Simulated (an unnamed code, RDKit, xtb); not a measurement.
# Isomers of C5H8N2O, a sample narrowed down, part 2 of 2

Which of a sample of isomers of C5H8N2O is the most stable in the gas at 298.15 K, and what are its properties? The sample is small against all isomers, and the most stable one of this formula need not be in it.

xtb, the unnamed code and PySCF; isolated molecules. The steps go on from the part before.

## (9) Last filter: a higher level

Each finalist gets a single point at CCSD(T)/def2-SVP + MP2/def2-TZVPP - MP2/def2-SVP.

c067a, CCSD(T)/def2-SVP:

input.yaml reads:

```yaml
crystal:
  periodic: [false, false, false]
  atoms:
    - {symbol: C, position_ang: [-0.959189, -2.689942, -0.756234]}
    - {symbol: C, position_ang: [-0.375211, -1.848099, -1.801829]}
    - {symbol: C, position_ang: [0.874689, -1.085858, -1.321904]}
    - {symbol: C, position_ang: [0.619098, -0.196551, -0.108361]}
    - {symbol: C, position_ang: [-0.343193, 0.952182, -0.410691]}
    - {symbol: N, position_ang: [-1.396200, -3.326577, 0.108078]}
    - {symbol: N, position_ang: [-0.760414, 1.652177, 0.680042]}
    - {symbol: O, position_ang: [-0.696112, 1.232525, -1.543956]}
    - {symbol: H, position_ang: [-1.133449, -1.124236, -2.138666]}
    - {symbol: H, position_ang: [-0.126025, -2.485355, -2.665502]}
    - {symbol: H, position_ang: [1.221402, -0.462990, -2.159250]}
    - {symbol: H, position_ang: [1.674655, -1.803873, -1.083287]}
    - {symbol: H, position_ang: [1.569395, 0.245081, 0.238211]}
    - {symbol: H, position_ang: [0.229414, -0.790550, 0.736453]}
    - {symbol: H, position_ang: [-0.509215, 1.385971, 1.622322]}
    - {symbol: H, position_ang: [-1.407231, 2.419599, 0.541780]}
basis:
  gaussian:
    orbitals: def2-SVP
magnetization:
  spin_polarized: false
correlation:
  method: ccsd_t
  frozen_orbitals: {H: 0, C: 1, "N": 1, O: 1}
```

Command:

```sh
$ dft run input.yaml --threads 4 --pin off --max-ram 7830MiB --events-out events.jsonl --progress --plain --runs-dir runs
```

The program printed (excerpt; [...] marks lines left out):

```text
Warning: RAYON_NUM_THREADS=4 ignored (pool sized by the plan → 4); use --threads N
Functional definition: HF
  name "HF"
[...]
1562 factors; integrals over basis functions are off by at most 1.2e-3 eV
[...]
mean field -10272.19779417 eV, -377.4963061900 hartree, gradient 1.2e-6 eV, S^2 0.000000; 0 other end points of the search recorded, 0 dependent functions left out
8 core orbitals not correlated: weight in the atoms' cores, before any rotation towards them, 1.000 or more for the frozen orbitals, at most 0.000 for the correlated occupied ones
reference -10272.19779417 eV, -377.4963061900 hartree; 22, 22 occupied and 122, 122 virtual orbitals, 1562 factors
second order -32.01047996 eV of doubles, -0.00000000 eV of singles
cycle   1  -32.31776735 eV  change   -3.1e-1 eV  update   1.4e-1
[...]
cycle   9  -33.45330403 eV  change   -1.6e-5 eV  update   2.9e-5
perturbative correction -1.18506520 eV, -0.0435503429 hartree
Total energy: -10306.83616340 eV, -378.7692427804 hartree
```

It took 37 s on 4 threads of Arm Neoverse V2, shared host; peak memory 1.6 GiB.

## (10) c067a at MP2/def2-TZVPP

Changes to input.yaml since step 9:

```diff
@@ -8,3 +8,3 @@
     - {symbol: C, position_ang: [-0.343193, 0.952182, -0.410691]}
-    - {symbol: N, position_ang: [-1.396200, -3.326577, 0.108078]}
+    - {symbol: "N", position_ang: [-1.396200, -3.326577, 0.108078]}
     - {symbol: N, position_ang: [-0.760414, 1.652177, 0.680042]}
@@ -21,7 +21,5 @@
   gaussian:
-    orbitals: def2-SVP
-magnetization:
-  spin_polarized: false
+    orbitals: def2-TZVPP
 correlation:
-  method: ccsd_t
+  method: mp2
   frozen_orbitals: {H: 0, C: 1, "N": 1, O: 1}
```

Command:

```sh
$ dft run input.yaml --threads 4 --pin off --max-ram 7830MiB --events-out events.jsonl --progress --plain --runs-dir runs
```

The program printed:

```text
Warning: RAYON_NUM_THREADS=4 ignored (pool sized by the plan → 4); use --threads N
[... 2 set-up lines as earlier in the session ...]
  exchange = exact_x
  correlation = 0
2172 factors; integrals over basis functions are off by at most 1.0e-3 eV
mean field evaluation 1: about -10276.7406 eV, gradient 5.4e1 eV
mean field evaluation 2: about -10277.1866 eV, gradient 5.4e1 eV
mean field evaluation 4: about -10283.8199 eV, gradient 7.6e0 eV
mean field evaluation 8: about -10284.0016 eV, gradient 6.8e-1 eV
mean field evaluation 16: about -10284.0041 eV, gradient 6.1e-6 eV
mean field -10284.00406213 eV, -377.9301785348 hartree, gradient 6.1e-6 eV, S^2 0.000000; 0 other end points of the search recorded, 0 dependent functions left out
8 core orbitals not correlated: weight in the atoms' cores, before any rotation towards them, 1.000 or more for the frozen orbitals, at most 0.000 for the correlated occupied ones
reference -10284.00406213 eV, -377.9301785348 hartree; 22, 22 occupied and 330, 330 virtual orbitals, 2172 factors
second order -39.28939845 eV of doubles, -0.00000000 eV of singles
Total energy: -10323.29346058 eV, -379.3740372967 hartree
```

Run time: 8.4 s. Hardware: 4 threads of Arm Neoverse V2, shared host; peak memory 1.4 GiB.

## (11) c801b at CCSD(T)/def2-SVP

input.yaml reads:

```yaml
crystal:
  periodic: [false, false, false]
  atoms:
    - {symbol: C, position_ang: [0.114260, -0.995776, -1.672908]}
    - {symbol: C, position_ang: [0.984250, -0.492086, -0.509360]}
    - {symbol: C, position_ang: [0.276408, -0.639779, 0.801870]}
    - {symbol: C, position_ang: [-1.271972, -0.740607, 2.309961]}
    - {symbol: C, position_ang: [-0.083342, -0.911552, 2.979687]}
    - {symbol: N, position_ang: [-1.033781, -0.571513, 0.966794]}
    - {symbol: "N", position_ang: [0.892548, -0.845290, 2.003403]}
    - {symbol: O, position_ang: [-1.075889, -0.271949, -1.796639]}
    - {symbol: H, position_ang: [-1.501805, -0.313081, -0.916680]}
    - {symbol: H, position_ang: [0.676888, -0.884484, -2.614715]}
    - {symbol: H, position_ang: [-0.066190, -2.083177, -1.529771]}
    - {symbol: H, position_ang: [1.943797, -1.036518, -0.483620]}
    - {symbol: H, position_ang: [1.217602, 0.573760, -0.684961]}
    - {symbol: H, position_ang: [-2.279731, -0.730451, 2.721040]}
    - {symbol: H, position_ang: [0.151374, -1.073494, 4.027995]}
    - {symbol: H, position_ang: [1.890081, -0.938189, 2.149388]}
basis:
  gaussian:
    orbitals: def2-SVP
correlation:
  method: ccsd_t
  frozen_orbitals: {H: 0, C: 1, "N": 1, O: 1}
```

Command:

```sh
$ dft run input.yaml --threads 4 --pin off --max-ram 7830MiB --events-out events.jsonl --progress --plain --runs-dir runs
```

The program printed (excerpt; [...] marks lines left out):

```text
Warning: RAYON_NUM_THREADS=4 ignored (pool sized by the plan → 4); use --threads N
[... 2 set-up lines as earlier in the session ...]
[...]
1565 factors; integrals over basis functions are off by at most 1.4e-3 eV
[...]
mean field -10271.41658502 eV, -377.4675972832 hartree, gradient 2.7e-6 eV, S^2 0.000000; 0 other end points of the search recorded, 0 dependent functions left out
8 core orbitals not correlated: weight in the atoms' cores, before any rotation towards them, 1.000 or more for the frozen orbitals, at most 0.000 for the correlated occupied ones
reference -10271.41658502 eV, -377.4675972832 hartree; 22, 22 occupied and 122, 122 virtual orbitals, 1565 factors
second order -32.32971489 eV of doubles, -0.00000000 eV of singles
cycle   1  -32.62677021 eV  change   -3.0e-1 eV  update   1.3e-1
[...]
cycle   9  -33.66610905 eV  change   -3.3e-5 eV  update   4.5e-5
perturbative correction -1.23620027 eV, -0.0454295219 hartree
Total energy: -10306.31889433 eV, -378.7502334929 hartree
```

Wall time 37 s (4 threads of Arm Neoverse V2, shared host); peak memory 1.6 GiB.

## (12) Free energies and the winner

Energies in kcal/mol from c067a; G adds the thermal terms to the CCSD(T)/def2-SVP + MP2/def2-TZVPP - MP2/def2-SVP energy. The columns left of the relaxed level are at the tight-binding geometries.

| label | SMILES | spin | GFN2-xTB | HF/STO-3G | r2SCAN-D4/def2-SVP | B3LYP-D3(BJ)/def2-SVP | HF/def2-SVP | MP2/def2-SVP | CCSD(T)/def2-SVP + MP2/def2-TZVPP - MP2/def2-SVP | G | share at equilibrium | T1 |
| --- | --- | --- | --- | --- | --- | --- | --- | --- | --- | --- | --- | --- |
| c067a | N#CCCCC(N)=O | singlet | 0.0 | 0.0 | 0.0 | 0.0 | 0.0 | 0.0 | 0.0 | 0.0 | 100.0 % | 0.014 |
| c801b | OCCc1ncc[nH]1 | singlet | -20.3 | -3.4 | 3.9 | 6.8 | 18.0 | 10.7 | 10.6 | 13.3 | < 0.1 % | 0.012 |
| c046b | CCOc1ncc[nH]1 | singlet | -26.7 | -10.4 | 7.5 | 11.0 | 19.3 | 17.8 | 17.5 | 19.7 | < 0.1 % | 0.012 |

Lowest found: c067a, `N#CCCCC(N)=O`, a singlet. Bond lengths: C1–C2 1.464 Å, C2–C3 1.541 Å, C3–C4 1.526 Å, C4–C5 1.529 Å, C1–N6 1.159 Å, C5–N7 1.362 Å, C5–O8 1.220 Å, C2–H9 1.101 Å, C2–H10 1.102 Å, C3–H11 1.100 Å, C3–H12 1.101 Å, C4–H13 1.104 Å, C4–H14 1.104 Å, N7–H15 1.011 Å, N7–H16 1.013 Å. Some angles: C1–C2–C3 112.7°, C2–C1–N6 177.4°, C2–C3–C4 113.6°, C3–C4–C5 112.7°, C4–C5–N7 114.9°, C4–C5–O8 122.6°, N7–C5–O8 122.5°, C1–C2–H9 108.8°, C1–C2–H10 108.5°, C3–C2–H9 109.2°.

```xyz
16

C    -0.9592   -2.6899   -0.7562
C    -0.3752   -1.8481   -1.8018
C     0.8747   -1.0859   -1.3219
C     0.6191   -0.1966   -0.1084
C    -0.3432    0.9522   -0.4107
N    -1.3962   -3.3266    0.1081
N    -0.7604    1.6522    0.6800
O    -0.6961    1.2325   -1.5440
H    -1.1334   -1.1242   -2.1387
H    -0.1260   -2.4854   -2.6655
H     1.2214   -0.4630   -2.1593
H     1.6747   -1.8039   -1.0833
H     1.5694    0.2451    0.2382
H     0.2294   -0.7905    0.7365
H    -0.5092    1.3860    1.6223
H    -1.4072    2.4196    0.5418
```

## (13) What came out

What follows sums up all 2 parts.

```
                                 quantity                                                                     value
                   lowest structure found                                                     N#CCCCC(N)=O, singlet
                            next finalist                         OCCc1ncc[nH]1, singlet, 13.3 kcal/mol higher in G
share at equilibrium, among the finalists                                                                   100.0 %
                                   funnel  32 starts, 32 minima at GFN2-xTB, 18 screening runs, 5 relaxed, 3 ranked
```

The search ends on `N#CCCCC(N)=O`. Among the finalists first place is clear (13.3 kcal/mol); structures outside the list aren't covered. r2SCAN-D4/def2-SVP, B3LYP-D3(BJ)/def2-SVP, HF/def2-SVP and MP2/def2-SVP already put its bonding pattern lowest among the structures in one piece; GFN2-xTB favours the singlet CCOc1ncc[nH]1; HF/STO-3G favours the singlet CCCc1ncno1 (c957a, not a finalist). 6 minima inside the window were never screened. Lowest found is not proven lowest: the search is finite, and each finalist counts with one conformer. Only 14 drawn patterns were tried, so whole families of isomers are missing, and the result ranks this sample alone. The lowest isomer need not be the one that is made and kept in a bottle, which depends on barriers.
